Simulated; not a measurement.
# IrRh3: the cost of one run

Method: DFT PBE, scalar-relativistic, plane waves, PAW, unless a step names another level.

3 further runs of the same task are left out: 1 that didn't finish, 2 set aside as unsound or not needed. Runs told in other sessions of the task aren't counted.

### 1 The system as given

Symmetry: P4/mmm, No. 123, tetragonal system. Conventional cell: a = 2.715 Å, b = 2.715 Å, c = 7.682 Å, α = 90.00°, β = 90.00°, γ = 90.00°. Ir (site symmetry 4/mmm) has 8 Rh at 2.71 Å and 4 Ir at 2.71 Å in its first shell of neighbours. Rh (site symmetry 4mm) is surrounded by 4 Ir at 2.71 Å and 8 Rh at 2.71 to 2.72 Å. Rh (site symmetry 4/mmm) has 12 Rh at 2.71 to 2.72 Å in its first shell of neighbours.

As a file:

```
CELL_PARAMETERS angstrom
2.71483 0.00000 0.00000
0.00000 2.71483 0.00000
0.00000 0.00000 7.68218
ATOMIC_POSITIONS crystal
Ir 0.50000 0.50000 0.50000
Rh 0.00000 0.00000 0.74865
Rh 0.50000 0.50000 0.00000
Rh 0.00000 0.00000 0.25135
```

The cell was relaxed beforehand at this level, from a generated guess; it is a trial structure. At a tolerance of 0.05 Å it has space group P4/mmm (No. 123); it has 14.15 Å³/atom, an uncorrected energy of -0.01 eV/atom over the elements.

### 2 Static run: bands, density of states and charges

input.yaml reads:

```yaml
crystal:
  lattice:
    - [2.7148296425, 0.0, 0.0]
    - [0.0, 2.7148296425, 0.0]
    - [0.0, 0.0, 7.6821780267]
  atoms:
    - { symbol: Ir, position: [0.5, 0.5, 0.5] }
    - { symbol: Rh, position: [0.0, 0.0, 0.7486500218] }
    - { symbol: Rh, position: [0.5, 0.5, 0.0] }
    - { symbol: Rh, position: [0.0, 0.0, 0.2513499782] }
basis:
  ecutwfc: 420
kpoints:
  mp_grid: { grid: [16, 16, 6] }
  band_path:
    path:
      - [[0.0, 0.0, 0.0], [0.0, 0.5, 0.0], [0.5, 0.5, 0.0], [0.0, 0.0, 0.0], [0.0, 0.0, 0.5], [0.0, 0.5, 0.5], [0.5, 0.5, 0.5], [0.0, 0.0, 0.5]]
      - [[0.0, 0.5, 0.0], [0.0, 0.5, 0.5]]
      - [[0.5, 0.5, 0.0], [0.5, 0.5, 0.5]]
    npoints: 14
hamiltonian:
  xc: pbe
scf:
  occupations: { method: gaussian, width: 0.1 }
  n_extra_bands: 10
output:
  forces: true
  stress: true
  eigenvalues: true
  populations: true
  dos: { projected: true, de: 0.02, nscf_kmesh: { grid: [20, 20, 8] } }
  bader: true
```

On the command line:

```
$ dft run input.yaml --threads 1 --pin off --max-ram 2560MiB --backend cpu --events-out ev --progress --plain --runs-dir out
```

What time and memory should one allow on 1 thread of Intel Xeon at 2.50GHz (Skylake/Cascade Lake), shared host?

About 2.4 min, with a peak of 0.76 GiB.
